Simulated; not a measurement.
# ZrBr: the cost of one run

Method: DFT LDA, plane waves, PAW, scalar-relativistic, no spin polarisation.

## (1) The structure to begin with

The cell holds 4 atoms (Br2Zr2): a = 3.632 Å, b = 3.402 Å, c = 10.169 Å, α = 83.86°, β = 96.29°, γ = 118.72°.

Structure file:

```
Zr Br
1.0
     3.62865    0.10861    0.11841
    -1.72027    2.93273   -0.11107
    -1.46670    0.78141   10.03194
Zr Br
2 2
Direct
  0.10334 0.72124 0.61896
  0.76699 0.18919 0.34799
  0.44405 0.74160 0.16671
  0.69259 0.42329 0.84557
```

## (2) Molecular dynamics

input.yaml reads:

```yaml
crystal:
  lattice:
    - [3.62864789, 0.10860501, 0.11840518]
    - [-1.72026892, 2.93272517, -0.11106724]
    - [-1.46670323, 0.78140819, 10.03194296]
  atoms:
    - { symbol: Zr, position: [0.103338, 0.721244, 0.618963] }
    - { symbol: Zr, position: [0.766991, 0.189192, 0.347986] }
    - { symbol: Br, position: [0.44405, 0.741597, 0.166711] }
    - { symbol: Br, position: [0.692586, 0.423289, 0.84557] }
kpoints:
  mp_grid: { grid: [5, 5, 2] }
magnetization:
  spin_polarized: false
scf:
  occupations: { method: gaussian, width: 0.1 }
hamiltonian:
  pseudopotentials: { kind: paw }
  xc: lda
basis:
  ecutwfc: 420
md:
  timestep: 1.0
  n_steps: 30
  ensemble: nvt_nose_hoover
  temperature: 900.0
  initial_velocities: maxwell_boltzmann
  seed: 203978
```

Launch:

```bash
dft run input.yaml --threads 2 --pin off --max-ram 2560MiB --backend cpu --events-out ev --progress --plain --runs-dir out
```

What time and memory should one allow on 2 threads of Arm Neoverse N1, shared host?

About 93 s, with a peak of 0.4 GiB.
